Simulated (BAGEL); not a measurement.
# CH2BNO (BH2(NCO)): levels of theory compared

We compute a comparison of 4 runs (HF/def2-SVP, HF/6-31+G*, B3LYP/6-31G*, B3LYP/pcseg-1) of CH2BNO (BH2(NCO)). 

The calculation is run with BAGEL 1.2.2.

4 further runs of the same task are left out: 1 that didn't finish, 3 set aside as unsound or not needed.

**1. The structure to begin with**

CH2BNO has 6 atoms, charge 0, and is taken as a singlet. As SMILES, `[H]B([H])N=C=O`. Geometry: relaxed at GFN2-xTB.

Bond lengths: B1–N4 1.385 Å, N4–C5 1.187 Å, C5–O6 1.156 Å, B1–H2 1.170 Å, B1–H3 1.170 Å. Angles: B1–N4–C5 177.1°, N4–C5–O6 179.4°, H2–B1–N4 118.5°, H3–B1–N4 118.2°, H2–B1–H3 123.3°.

**2. The energy at HF/def2-SVP (run 1)**

input.json

```json
{ "bagel": [

{
  "title": "molecule",
  "basis": "svp",
  "df_basis": "qzvpp-jkfit",
  "angstrom": true,
  "geometry": [
    { "atom": "B", "xyz": [    0.548890,    0.947870,    0.000480 ] },
    { "atom": "H", "xyz": [    1.716300,    0.899820,    0.062110 ] },
    { "atom": "H", "xyz": [   -0.051350,    1.951300,   -0.035600 ] },
    { "atom": "N", "xyz": [   -0.160020,   -0.241430,   -0.031680 ] },
    { "atom": "C", "xyz": [   -0.739440,   -1.277440,   -0.009790 ] },
    { "atom": "O", "xyz": [   -1.314390,   -2.280120,    0.014470 ] }
  ]
},
{
  "title": "hf",
  "df": false
},
{
  "title": "print",
  "file": "orbitals.molden",
  "orbitals": true
}

]}
```

Run with:

```console
$ BAGEL_NUM_THREADS=1 BAGEL input.json > input.out
```

The log of the run:

```text
* using 1 threads per process

  ===============================================================
  ===============================================================

  *** Geometry ***

  { "atom" : "B", "xyz" : [      1.037252,      1.791215,      0.000907 ] },
  { "atom" : "H", "xyz" : [      3.243337,      1.700413,      0.117371 ] },
  { "atom" : "H", "xyz" : [     -0.097037,      3.687423,     -0.067274 ] },
  { "atom" : "N", "xyz" : [     -0.302394,     -0.456237,     -0.059867 ] },
  { "atom" : "C", "xyz" : [     -1.397339,     -2.414012,     -0.018500 ] },
  { "atom" : "O", "xyz" : [     -2.483837,     -4.308802,      0.027344 ] },

  Number of auxiliary basis functions:      340

  Since a DF basis is specified, we compute 2- and 3-index integrals:
    o Being stored without compression. Storage requirement is 0.012 GB

  Number of basis functions:       66
  Number of electrons      :       28

    * METHOD: MOLECULE                             0.09

  *** RHF ***

  === Nuclear Repulsion ===
    90.5681821425

      * DIIS with orbital gradients will be used.

  === RHF iteration (svp) ===
      0       -182.88961729          0.04363787           0.15
      1       -192.08410007          0.04980146           0.14
      2       -192.81774571          0.01610299           0.14
      3       -192.88892533          0.00826434           0.14
      4       -192.90813971          0.00166702           0.14
      5       -192.90903740          0.00044127           0.14
      6       -192.90911705          0.00013438           0.14
      7       -192.90913234          0.00006624           0.13
      8       -192.90913796          0.00002768           0.13
      9       -192.90913916          0.00000604           0.13
     10       -192.90913919          0.00000366           0.13
     11       -192.90913920          0.00000101           0.13
     12       -192.90913920          0.00000039           0.12
     13       -192.90913920          0.00000010           0.12
     14       -192.90913920          0.00000003           0.12
     15       -192.90913920          0.00000001           0.11
     16       -192.90913920          0.00000001           0.11
    * SCF iteration converged.

    * Permanent dipole moment:
           (   -0.290323,    -0.480492,     0.001352) a.u.

    * METHOD: HF                                   2.39

    * METHOD: PRINT                                0.01

  ===============================================================
```

It took 3.3 s on 1 thread of Intel Xeon Platinum 8488C (Sapphire Rapids), shared host; peak memory 0.081 GiB.

**3. Energy and forces at HF/6-31+G(d) (density fitting with svp-jkfit, spherical functions) (run 2)**

calc.json

```json
{ "bagel" : [

{
  "title" : "molecule",
  "basis" : "6-31+gs.json",
  "df_basis" : "svp-jkfit",
  "geometry" : [
    { "atom" : "B", "xyz" : [  1.03725177,  1.79121470,  0.00090707 ] },
    { "atom" : "H", "xyz" : [  3.24333695,  1.70041336,  0.11737089 ] },
    { "atom" : "H", "xyz" : [ -0.09703744,  3.68742259, -0.06727425 ] },
    { "atom" : "N", "xyz" : [ -0.30239397, -0.45623658, -0.05986652 ] },
    { "atom" : "C", "xyz" : [ -1.39733909, -2.41401174, -0.01850042 ] },
    { "atom" : "O", "xyz" : [ -2.48383712, -4.30880233,  0.02734434 ] }
  ]
},
{
  "title" : "force",
  "method" : [
    {
      "title" : "hf"
    }
  ]
}

]}
```

The basis set 6-31+G* is read from a file made from the Basis Set Exchange's data (not shown).

Run with:

```console
$ BAGEL_NUM_THREADS=1 BAGEL calc.json > calc.out
```

The log of the run:

```text
* using 1 threads per process

  ===============================================================
  ===============================================================

  *** Geometry ***

  { "atom" : "B", "xyz" : [      1.037252,      1.791215,      0.000907 ] },
  { "atom" : "H", "xyz" : [      3.243337,      1.700413,      0.117371 ] },
  { "atom" : "H", "xyz" : [     -0.097037,      3.687423,     -0.067274 ] },
  { "atom" : "N", "xyz" : [     -0.302394,     -0.456237,     -0.059867 ] },
  { "atom" : "C", "xyz" : [     -1.397339,     -2.414012,     -0.018500 ] },
  { "atom" : "O", "xyz" : [     -2.483837,     -4.308802,      0.027344 ] },

  Number of auxiliary basis functions:      340

  Since a DF basis is specified, we compute 2- and 3-index integrals:
    o Being stored without compression. Storage requirement is 0.016 GB

  Number of basis functions:       76
  Number of electrons      :       28

    * METHOD: MOLECULE                             0.10

  The gradients will be computed analytically.

  *** RHF ***

  === Nuclear Repulsion ===
    90.5681822099

      * DIIS with orbital gradients will be used.

  === RHF iteration (6-31+gs.json) ===
      0       -192.87959912          0.02274943           0.02
      1       -192.99965097          0.01552676           0.02
      2       -193.06070269          0.00224110           0.02
      3       -193.06206615          0.00122634           0.02
      4       -193.06251751          0.00020354           0.02
      5       -193.06253390          0.00006995           0.02
      6       -193.06253804          0.00003184           0.02
      7       -193.06253956          0.00001085           0.02
      8       -193.06253973          0.00000526           0.02
      9       -193.06253975          0.00000272           0.02
     10       -193.06253976          0.00000109           0.02
     11       -193.06253976          0.00000030           0.02
     12       -193.06253976          0.00000010           0.02
     13       -193.06253976          0.00000003           0.02
     14       -193.06253976          0.00000001           0.02
     15       -193.06253976          0.00000001           0.02
    * SCF iteration converged.

    * Permanent dipole moment:
           (   -0.334904,    -0.553873,    -0.001966) a.u.

  * Nuclear energy gradient

    o Atom   0
        x         -0.0058825043
        y         -0.0102575557
        z         -0.0000194899
    o Atom   1
        x         -0.0093309887
        y         -0.0020740455
        z         -0.0004150537
    o Atom   2
        x          0.0025049568
        y         -0.0093282171
        z          0.0002509511
    o Atom   3
        x          0.0216452154
        y          0.0388838169
        z         -0.0001739517
    o Atom   4
        x         -0.0039103522
        y         -0.0096703849
        z         -0.0003716156
    o Atom   5
        x         -0.0050263270
        y         -0.0075536138
        z          0.0007291599
  * Gradient computed with                              0.69

    * METHOD: FORCE                                1.08

  ===============================================================
```

It took 1.6 s on 1 thread of Intel Xeon Platinum 8488C (Sapphire Rapids), shared host; peak memory 0.1 GiB.

Run 3 isn't shown in full; the table further down has it.

**4. Energy and gradient at B3LYP/pcseg-1 (density fitting with qzvpp-jkfit) (run 4)**

job.json

```json
{ "bagel": [

{
  "title": "molecule",
  "basis": "pcseg-1.json",
  "df_basis": "qzvpp-jkfit",
  "angstrom": "true",
  "geometry": [
    { "atom": "B", "xyz": [       0.548890,       0.947870,       0.000480 ] },
    { "atom": "H", "xyz": [       1.716300,       0.899820,       0.062110 ] },
    { "atom": "H", "xyz": [      -0.051350,       1.951300,      -0.035600 ] },
    { "atom": "N", "xyz": [      -0.160020,      -0.241430,      -0.031680 ] },
    { "atom": "C", "xyz": [      -0.739440,      -1.277440,      -0.009790 ] },
    { "atom": "O", "xyz": [      -1.314390,      -2.280120,       0.014470 ] }
  ]
},

{
  "title": "force",
  "method": [
    {
      "title": "ks",
      "xc_func": "b3lyp"
    }
  ]
}

]}
```

The basis set pcseg-1 is read from a file made from the Basis Set Exchange's data (not shown).

Run with:

```console
$ BAGEL_NUM_THREADS=1 BAGEL job.json > job.out
```

The log of the run:

```text
* using 1 threads per process

  ===============================================================
  ===============================================================

  *** Geometry ***

  { "atom" : "B", "xyz" : [      1.037252,      1.791215,      0.000907 ] },
  { "atom" : "H", "xyz" : [      3.243337,      1.700413,      0.117371 ] },
  { "atom" : "H", "xyz" : [     -0.097037,      3.687423,     -0.067274 ] },
  { "atom" : "N", "xyz" : [     -0.302394,     -0.456237,     -0.059867 ] },
  { "atom" : "C", "xyz" : [     -1.397339,     -2.414012,     -0.018500 ] },
  { "atom" : "O", "xyz" : [     -2.483837,     -4.308802,      0.027344 ] },

  Number of auxiliary basis functions:      340

  Since a DF basis is specified, we compute 2- and 3-index integrals:
    o Being stored without compression. Storage requirement is 0.012 GB

  Number of basis functions:       66
  Number of electrons      :       28

    * METHOD: MOLECULE                             0.09

  The gradients will be computed analytically.

  *** Kohn-Sham DFT ***

    * Removing 9467 points whose weight is below 1.00e-10
    * Grid points: 79969

  === Nuclear Repulsion ===
    90.5681821425

       - DIIS with orbital gradients will be used.

  === KS iteration (b3lyp / pcseg-1.json) ===
      0       -169.25224404          0.13452733           0.19
      1       -133.64714595          0.16759626           0.18
      2       -133.58720736          0.23939752           0.18
      3       -181.50999868          0.11928312           0.18
      4       -186.32650298          0.10122769           0.18
      5       -193.72090241          0.03826925           0.18
      6       -193.86702920          0.02820585           0.18
      7       -194.07053110          0.01225894           0.18
      8       -194.08429661          0.01282850           0.18
      9       -194.12415225          0.00284890           0.18
     10       -194.12643260          0.00052259           0.18
     11       -194.12651408          0.00013987           0.18
     12       -194.12651895          0.00003124           0.18
     13       -194.12651923          0.00000393           0.18
     14       -194.12651923          0.00000186           0.18
     15       -194.12651923          0.00000059           0.18
     16       -194.12651923          0.00000028           0.18
     17       -194.12651923          0.00000009           0.18
     18       -194.12651923          0.00000005           0.18
     19       -194.12651923          0.00000002           0.18
     20       -194.12651923          0.00000000           0.18
    * SCF iteration converged.

    * Permanent dipole moment:
           (   -0.203927,    -0.336151,     0.001176) a.u.

  * Nuclear energy gradient

    o Atom   0
        x         -0.0009755884
        y         -0.0018368823
        z          0.0002207204
    o Atom   1
        x         -0.0149769889
        y         -0.0012981384
        z         -0.0007144579
    o Atom   2
        x          0.0059199676
        y         -0.0139228246
        z          0.0004550475
    o Atom   3
        x         -0.0024530505
        y         -0.0045360715
        z          0.0004257433
    o Atom   4
        x         -0.0055667418
        y         -0.0106595150
        z         -0.0001033735
    o Atom   5
        x          0.0180588460
        y          0.0322463059
        z         -0.0002821572
  * Gradient computed with                              2.06

    * METHOD: FORCE                                6.15

  ===============================================================
```

It took 6.9 s on 1 thread of Intel Xeon Platinum 8488C (Sapphire Rapids), shared host; peak memory 0.59 GiB.

**5. Overview of the runs**

```csv
run,level,integral approximation,task,energy (Eh),dipole moment (D),wall time
1,HF/def2-SVP,none,energy,-192.909139,1.43,3.3 s
2,"HF/6-31+G* (density fitting with svp-jkfit, spherical functions)",svp-jkfit,gradient,-193.062540,1.65,1.6 s
3,"B3LYP/6-31G* (density fitting with qzvpp-jkfit, Cartesian functions)",qzvpp-jkfit,gradient,-194.156493,0.90,6.9 s
4,B3LYP/pcseg-1 (density fitting with qzvpp-jkfit),qzvpp-jkfit,gradient,-194.126519,1.00,6.9 s
```

**6. Summary of results**

```
                       quantity          value
            run 4: total energy  -194.12652 Eh
           run 4: dipole moment         1.00 D
run 4: largest force on an atom     1.901 eV/Å
```

**Reading.** The dipole moment (its size) runs from 0.90 D (B3LYP/6-31G*) to 1.65 D (HF/6-31+G*). The two ends differ in method and basis. All runs together took 19 s, the longest 6.9 s.
